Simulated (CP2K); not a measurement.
**CH3F2GeO (SMILES C[O][Ge]([F])[F]) at GFN2-xTB**

What is the energy change on altering one bond length of CH3F2GeO at GFN2-xTB? 

The calculation is run with CP2K 2026.2.

3 further runs of the same task are left out: 3 set aside as unsound or not needed.

**1. Starting point**

CH3F2GeO: 8 atoms, total charge 0, spin state doublet. SMILES: `C[O][Ge]([F])[F]`. Geometry: a GFN2-xTB relaxation, a rough one for these elements and not checked as a minimum. This is one conformer, not always the lowest.

Bond lengths: C1–O2 1.387 Å, O2–Ge3 1.848 Å, Ge3–F4 1.820 Å, Ge3–F5 1.859 Å, C1–H6 1.095 Å, C1–H7 1.098 Å, C1–H8 1.094 Å. Angles: C1–O2–Ge3 128.8°, O2–Ge3–F4 97.5°, O2–Ge3–F5 100.5°, F4–Ge3–F5 101.3°, O2–C1–H6 111.6°, O2–C1–H7 105.7°, O2–C1–H8 112.6°, H6–C1–H7 108.3°, H6–C1–H8 110.7°, H7–C1–H8 107.6°.

**2. Energy and forces at GFN2-xTB**

The input, gas.inp:

```
&FORCE_EVAL
  METHOD QUICKSTEP
  &DFT
    MULTIPLICITY 2
    UKS T
    &QS
      METHOD XTB
      EPS_DEFAULT 1.0E-10
      &XTB
        GFN_TYPE TBLITE
        &TBLITE
          METHOD GFN2
        &END TBLITE
        CHECK_ATOMIC_CHARGES F
      &END XTB
    &END QS
    &POISSON
      PERIODIC NONE
      POISSON_SOLVER ANALYTIC
    &END POISSON
    &SCF
      SCF_GUESS ATOMIC
      EPS_SCF 1.0E-07
      MAX_SCF 150
      ADDED_MOS 4
      &DIAGONALIZATION
        ALGORITHM STANDARD
      &END DIAGONALIZATION
      &MIXING
        METHOD DIRECT_P_MIXING
        ALPHA 0.4
      &END MIXING
      &SMEAR ON
        METHOD FERMI_DIRAC
        ELECTRONIC_TEMPERATURE [K] 300
      &END SMEAR
    &END SCF
    &PRINT
      &MOMENTS
        PERIODIC F
        REFERENCE COM
        MAX_MOMENT 1
      &END MOMENTS
      &MO ON
        ENERGIES T
        OCCUPATION_NUMBERS T
        NDIGITS 6
        &EACH
          QS_SCF 0
        &END EACH
        ADD_LAST NUMERIC
      &END MO
      &HIRSHFELD OFF
      &END HIRSHFELD
    &END PRINT
  &END DFT
  &SUBSYS
    &CELL
      ABC 15.9 14.8 15.7
      PERIODIC NONE
    &END CELL
    &COORD
      C      0.817660    -0.286610     0.882670
      O      0.076400    -0.657280    -0.229350
      Ge    -0.554560     0.403020    -1.605140
      F     -2.018540    -0.594380    -2.021820
      F     -1.324420     1.790650    -0.637670
      H      1.892890    -0.386670     0.701630
      H      0.534160    -0.990440     1.676800
      H      0.576420     0.721700     1.232890
    &END COORD
    &TOPOLOGY
      &CENTER_COORDINATES
      &END CENTER_COORDINATES
    &END TOPOLOGY
  &END SUBSYS
  &PRINT
    &FORCES ON
    &END FORCES
  &END PRINT
&END FORCE_EVAL
&GLOBAL
  PROJECT gas
  RUN_TYPE ENERGY_FORCE
  PRINT_LEVEL MEDIUM
&END GLOBAL
```

On the command line:

```sh
$ OMP_NUM_THREADS=1 cp2k.psmp -i gas.inp > gas.out 2>&1
```

Standard output, shortened:

```text
CP2K| version string:                                       CP2K version 2026.2
[...]
 GLOBAL| Method name                                                        CP2K
[...]
 GLOBAL| Run type                                                   ENERGY_FORCE
[...]
                             - Atoms:                                          8
[...]
                             - Spherical basis functions:                     28
[...]
 Number of electrons:                                                         16
[...]
  *** SCF run converged in    23 steps ***
[...]
  Fermi energy:                                                -0.42629038078604
[...]
 TB_DIPOLE| Moment [Debye]          3.80966846      -0.19982976       1.30114392
 TB_DIPOLE| Derivative [a.u.]       0.00000000       0.00000000       0.00000000
[...]
 ENERGY| Total FORCE_EVAL ( QS ) energy [hartree]            -19.215704455924282
 FORCES| Atomic forces [hartree/bohr]
 FORCES|   Atom     x               y               z               |f|
 FORCES|      1  2.30898809E-04  1.82167454E-04  3.98614932E-04   4.95371684E-04
 FORCES|      2 -1.74102515E-04 -3.84707692E-04  2.00394456E-05   4.22744927E-04
 FORCES|      3 -4.96948090E-05  2.45143498E-05 -4.89376867E-04   4.92504056E-04
 FORCES|      4  3.86624659E-05  7.71736130E-05  4.42396336E-05   9.69932884E-05
 FORCES|      5 -1.04220218E-04  1.64404797E-04  8.20392775E-05   2.11237388E-04
 FORCES|      6 -1.86106909E-05  2.18055977E-05  4.68968731E-05   5.49650672E-05
 FORCES|      7  9.13303157E-05 -1.30635375E-05 -8.71345282E-05   1.26902752E-04
 FORCES|      8 -1.42633582E-05 -7.22945828E-05 -1.53187668E-05   7.52636347E-05
 FORCES| Sum     8.80202757E-17 -1.95427442E-17 -1.50297526E-16
 FORCES| Total atomic force                                       1.75267893E-16
[...]
```

Run time: 0.97 s. Hardware: 1 thread of Intel Xeon at 2.60GHz (Ice Lake), shared host; peak memory 0.19 GiB.

**3. The distorted shape**

The input, molecule.inp:

```
&GLOBAL
 PROJECT molecule
 RUN_TYPE ENERGY_FORCE
 PRINT_LEVEL MEDIUM
&END GLOBAL

&FORCE_EVAL
 METHOD Quickstep
 &DFT
  CHARGE 0
  MULTIPLICITY 2
  LSD T
  &QS
   METHOD XTB
   EPS_DEFAULT 1.0E-10
   &XTB
    GFN_TYPE TBLITE
    &TBLITE
     METHOD GFN2
    &END TBLITE
    CHECK_ATOMIC_CHARGES F
   &END XTB
  &END QS
  &POISSON
   PERIODIC NONE
   POISSON_SOLVER ANALYTIC
  &END POISSON
  &SCF
   SCF_GUESS ATOMIC
   EPS_SCF 1.0E-07
   MAX_SCF 150
   ADDED_MOS 4
   &DIAGONALIZATION
    ALGORITHM STANDARD
   &END DIAGONALIZATION
   &MIXING
    METHOD DIRECT_P_MIXING
    ALPHA 0.4
   &END MIXING
   &SMEAR ON
    METHOD FERMI_DIRAC
    ELECTRONIC_TEMPERATURE [K] 300
   &END SMEAR
  &END SCF
  &PRINT
   &MOMENTS
    PERIODIC F
    REFERENCE COM
    MAX_MOMENT 1
   &END MOMENTS
   &MO ON
    ENERGIES T
    OCCUPATION_NUMBERS T
    NDIGITS 6
    &EACH
     QS_SCF 0
    &END EACH
    ADD_LAST NUMERIC
   &END MO
   &HIRSHFELD OFF
   &END HIRSHFELD
  &END PRINT
 &END DFT
 &SUBSYS
  &CELL
   ABC [angstrom] 15.9 14.9 15.9
   PERIODIC NONE
  &END CELL
  &COORD
   C      0.874352    -0.145863     0.723866
   O      0.133092    -0.516533    -0.388154
   Ge    -0.497868     0.543767    -1.763944
   F     -1.961848    -0.453633    -2.180624
   F     -1.267728     1.931397    -0.796474
   H      1.949582    -0.245923     0.542826
   H      0.534160    -0.990440     1.676800
   H      0.633112     0.862447     1.074086
  &END COORD
  &TOPOLOGY
   &CENTER_COORDINATES
   &END CENTER_COORDINATES
  &END TOPOLOGY
 &END SUBSYS
 &PRINT
  &FORCES ON
  &END FORCES
 &END PRINT
&END FORCE_EVAL
```

On the command line:

```sh
$ OMP_NUM_THREADS=1 cp2k.psmp -i molecule.inp -o molecule.out
```

Standard output, shortened:

```text
CP2K| version string:                                       CP2K version 2026.2
[...]
 GLOBAL| Method name                                                        CP2K
[...]
 GLOBAL| Run type                                                   ENERGY_FORCE
[...]
                             - Atoms:                                          8
[...]
                             - Spherical basis functions:                     28
[...]
 Number of electrons:                                                         16
[...]
  *** SCF run converged in    23 steps ***
[...]
  Fermi energy:                                                -0.42484739796119
[...]
 TB_DIPOLE| Moment [Debye]          3.92665818      -0.23335691       1.42260566
 TB_DIPOLE| Derivative [a.u.]       0.00000000       0.00000000       0.00000000
[...]
 ENERGY| Total FORCE_EVAL ( QS ) energy [hartree]            -19.199293174599209
 FORCES| Atomic forces [hartree/bohr]
 FORCES|   Atom     x               y               z               |f|
 FORCES|      1 -1.68416243E-02 -3.24726175E-02  2.79199897E-02   4.60177903E-02
 FORCES|      2  5.26161602E-03 -4.26037626E-04  1.19630778E-02   1.30759834E-02
 FORCES|      3 -1.22273176E-04  8.21403042E-04 -2.10640380E-03   2.26419757E-03
 FORCES|      4 -2.97367060E-04 -1.56947246E-04  1.38039151E-04   3.63475465E-04
 FORCES|      5 -2.14760590E-04  3.18592980E-04  4.06833989E-04   5.59586894E-04
 FORCES|      6 -2.56707219E-03 -3.81013756E-03  3.60366724E-03   5.83895757E-03
 FORCES|      7  1.64738147E-02  4.03050804E-02 -4.51265546E-02   6.27079900E-02
 FORCES|      8 -1.69233340E-03 -4.57933646E-03  3.20135054E-03   5.83806132E-03
 FORCES| Sum    -3.92481186E-17  1.21430643E-17  2.90566182E-17
 FORCES| Total atomic force                                       5.03205315E-17
[...]
```

It took 0.99 s on 1 thread of Intel Xeon at 2.60GHz (Ice Lake), shared host; peak memory 0.19 GiB.

**4. What came out**

Level: GFN2-xTB.

| quantity | value |
| --- | --- |
| first shape: total energy | -19.21570 Eh |
| first shape: dipole moment (from atomic charges alone) | 4.03 D |
| first shape: HOMO energy (highest over α and β) | -11.74 eV |
| first shape: LUMO energy (lowest over α and β) | -11.46 eV |
| first shape: largest force on an atom | 0.025 eV/Å |
| distorted shape: total energy | -19.19929 Eh |
| distorted shape: dipole moment (from atomic charges alone) | 4.18 D |
| distorted shape: HOMO energy (highest over α and β) | -11.71 eV |
| distorted shape: LUMO energy (lowest over α and β) | -11.42 eV |
| distorted shape: largest force on an atom | 3.225 eV/Å |
| energy change with the C1–H7 bond stretched from 1.098 to 1.318 Å | 0.447 eV |

**Reading.** With the C1–H7 bond stretched from 1.098 to 1.318 Å the energy rises by 0.45 eV (43.1 kJ/mol). The dipole (first shape) comes from point charges on the atoms alone, without atomic dipoles, so it is partial. The dipole (distorted shape) comes from point charges on the atoms alone, without atomic dipoles, so it is partial.
